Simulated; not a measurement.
# C3H6FN: energies of removing a hydrogen from a Python script

Wanted for C3H6FN: energies of removing a hydrogen.

Computed with an electronic-structure code through its Python package. Level of theory: r2SCAN/6-31G*.

### Step 1. The system

Bond lengths: C1–N2 1.233 Å, N2–C3 1.434 Å, C3–C4 1.538 Å, C3–F5 1.369 Å, C1–H6 1.161 Å, C1–H7 1.128 Å, C3–H8 1.118 Å, C4–H9 1.156 Å, C4–H10 1.023 Å, C4–H11 1.124 Å. Angles (14 of 16 angles, heavy atoms first): C1–N2–C3 111.2°, N2–C3–C4 112.8°, N2–C3–F5 110.9°, C4–C3–F5 104.8°, N2–C1–H6 120.2°, N2–C1–H7 128.0°, N2–C3–H8 114.7°, C4–C3–H8 108.1°, F5–C3–H8 104.9°, C3–C4–H9 107.3°, C3–C4–H10 115.4°, C3–C4–H11 107.5°, H6–C1–H7 111.7°, H9–C4–H10 108.6°.

The script holds or builds the structure itself.

### Step 2. The script

Contents of c3h6fn.py:

```python
"""Cost of removing each kind of hydrogen from C3H6FN, fragments frozen."""

import dft as az


def energy(molecule, charge=0, unpaired=0):
    calc = (
        molecule.calculation()
        .basis(gaussian="6-31G*")
        .functional("r2scan")
        .accuracy("medium")
    )
    if charge:
        calc = calc.charge(charge)
    if unpaired:
        calc = calc.spin("collinear", total=unpaired)
    return calc.run(threads=1).report["free_energy_ev"]

GEOMETRY = """
C    -1.36910    1.35260    0.11340
N    -1.05140    0.18000   -0.09460
C     0.37010    0.04230   -0.22730
C     0.85410   -1.39780    0.01060
F     1.02290    0.78990    0.71570
H    -2.48870    1.64560    0.21180
H    -0.69550    2.25510    0.16910
H     0.78300    0.38990   -1.20640
H     0.47680   -1.71970    1.05520
H     1.86780   -1.53160   -0.02510
H     0.29540   -2.06340   -0.70180
"""

def without(molecule, index):
    rest = az.Crystal.molecule()
    for i, site in enumerate(molecule.cartesian_sites):
        if i != index:
            rest = rest.atom(site.symbol, site.position_ang)
    return rest


def main() -> None:
    mol = az.Crystal.molecule()
    for line in GEOMETRY.strip().splitlines():
        symbol, *xyz = line.split()
        mol = mol.atom(symbol, [float(v) for v in xyz])

    whole = energy(mol, 0)
    hydrogen = energy(az.Crystal.molecule().atom("H", (0, 0, 0)), 0, 1)
    print(f"E(molecule) = {whole:.5f} eV, E(H) = {hydrogen:.5f} eV")
    for index in [6, 7, 10]:
        radical = energy(without(mol, index), 0, 1)
        print(f"H{index}: homolysis {96.485332 * (radical + hydrogen - whole):.1f} kJ/mol")


if __name__ == "__main__":
    main()
```

### Step 3. The calls as engine input

The engine receives this input (first run):

```yaml
crystal:
  periodic: [false, false, false]
  atoms:
    - { symbol: C, position_ang: [-1.3691, 1.3526, 0.1134] }
    - { symbol: "N", position_ang: [-1.0514, 0.18, -0.0946] }
    - { symbol: C, position_ang: [0.3701, 0.0423, -0.2273] }
    - { symbol: C, position_ang: [0.8541, -1.3978, 0.0106] }
    - { symbol: F, position_ang: [1.0229, 0.7899, 0.7157] }
    - { symbol: H, position_ang: [-2.4887, 1.6456, 0.2118] }
    - { symbol: H, position_ang: [-0.6955, 2.2551, 0.1691] }
    - { symbol: H, position_ang: [0.783, 0.3899, -1.2064] }
    - { symbol: H, position_ang: [0.4768, -1.7197, 1.0552] }
    - { symbol: H, position_ang: [1.8678, -1.5316, -0.0251] }
    - { symbol: H, position_ang: [0.2954, -2.0634, -0.7018] }
accuracy: medium
basis:
  gaussian:
    orbitals: "6-31G*"
hamiltonian:
  xc: r2scan
```

### Step 4. Running it

On the command line:

```
> python c3h6fn.py
```

The log of the run:

```text
E(molecule) = -7410.22803 eV, E(H) = -13.55744 eV
H6: homolysis 427.0 kJ/mol
H7: homolysis 406.3 kJ/mol
H10: homolysis 469.9 kJ/mol
```

Wall time 24 s (1 thread of Arm Neoverse V2, shared host); peak memory 0.24 GiB.

### Step 5. Inputs of later runs

The engine's inputs for some of the other runs:

Run 2, against run 1:

```diff
@@ -4,11 +4 @@
-    - { symbol: C, position_ang: [-1.3691, 1.3526, 0.1134] }
-    - { symbol: "N", position_ang: [-1.0514, 0.18, -0.0946] }
-    - { symbol: C, position_ang: [0.3701, 0.0423, -0.2273] }
-    - { symbol: C, position_ang: [0.8541, -1.3978, 0.0106] }
-    - { symbol: F, position_ang: [1.0229, 0.7899, 0.7157] }
-    - { symbol: H, position_ang: [-2.4887, 1.6456, 0.2118] }
-    - { symbol: H, position_ang: [-0.6955, 2.2551, 0.1691] }
-    - { symbol: H, position_ang: [0.783, 0.3899, -1.2064] }
-    - { symbol: H, position_ang: [0.4768, -1.7197, 1.0552] }
-    - { symbol: H, position_ang: [1.8678, -1.5316, -0.0251] }
-    - { symbol: H, position_ang: [0.2954, -2.0634, -0.7018] }
+    - { symbol: H, position_ang: [0.0, 0.0, 0.0] }
@@ -20,0 +11,3 @@
+magnetization:
+  spin_polarized: true
+  initial_magnetization: 1.0
```

Run 3, against run 1:

```diff
@@ -10 +9,0 @@
-    - { symbol: H, position_ang: [-0.6955, 2.2551, 0.1691] }
@@ -20,0 +20,3 @@
+magnetization:
+  spin_polarized: true
+  initial_magnetization: 1.0
```

Run 4, against run 1:

```diff
@@ -11 +10,0 @@
-    - { symbol: H, position_ang: [0.783, 0.3899, -1.2064] }
@@ -20,0 +20,3 @@
+magnetization:
+  spin_polarized: true
+  initial_magnetization: 1.0
```

### Step 6. What the script built

Run 5 starts from these 10 atoms:

```xyz
10

C    -1.369    1.353    0.113
N    -1.051    0.180   -0.095
C     0.370    0.042   -0.227
C     0.854   -1.398    0.011
F     1.023    0.790    0.716
H    -2.489    1.646    0.212
H    -0.696    2.255    0.169
H     0.783    0.390   -1.206
H     0.477   -1.720    1.055
H     1.868   -1.532   -0.025
```

Lines on the test bed's own set-up are left out of the output.

### Step 7. Run by run

One row for each of the 5 runs:

| run | system | unpaired or total moment | energy (eV) | <S²> | SCF cycles | CPU time (s) |
| --- | --- | --- | --- | --- | --- | --- |
| 1 | C3H6FN | not set | -7410.2280 | 0.00 | 17 | 3.4 |
| 2 | H | 1 | -13.5574 | 0.75 | 7 | 0.23 |
| 3 | C3H5FN | 1 | -7392.2452 | 0.75 | 22 | 6.8 |
| 4 | C3H5FN | 1 | -7392.4591 | 0.77 | 23 | 6.8 |
| 5 | C3H5FN | 1 | -7391.8001 | 0.75 | 21 | 6.7 |

Totals carry meaning only in balanced differences at one level of theory.

### Step 8. Results

| quantity | value |
| --- | --- |
| weakest bond to hydrogen among those tried (homolysis) | H7 (counted from 0), 406.3 kJ/mol |
| runs compared | 5 |

What this shows: The fragments aren't relaxed and zero-point energy is left out, so these aren't bond dissociation enthalpies. All 5 runs converged (7 to 23 cycles). The geometry is a force-field or estimated start, not a minimum of this method, and the basis set is short of its limit. All parts are taken at fixed geometry, without zero-point energy.
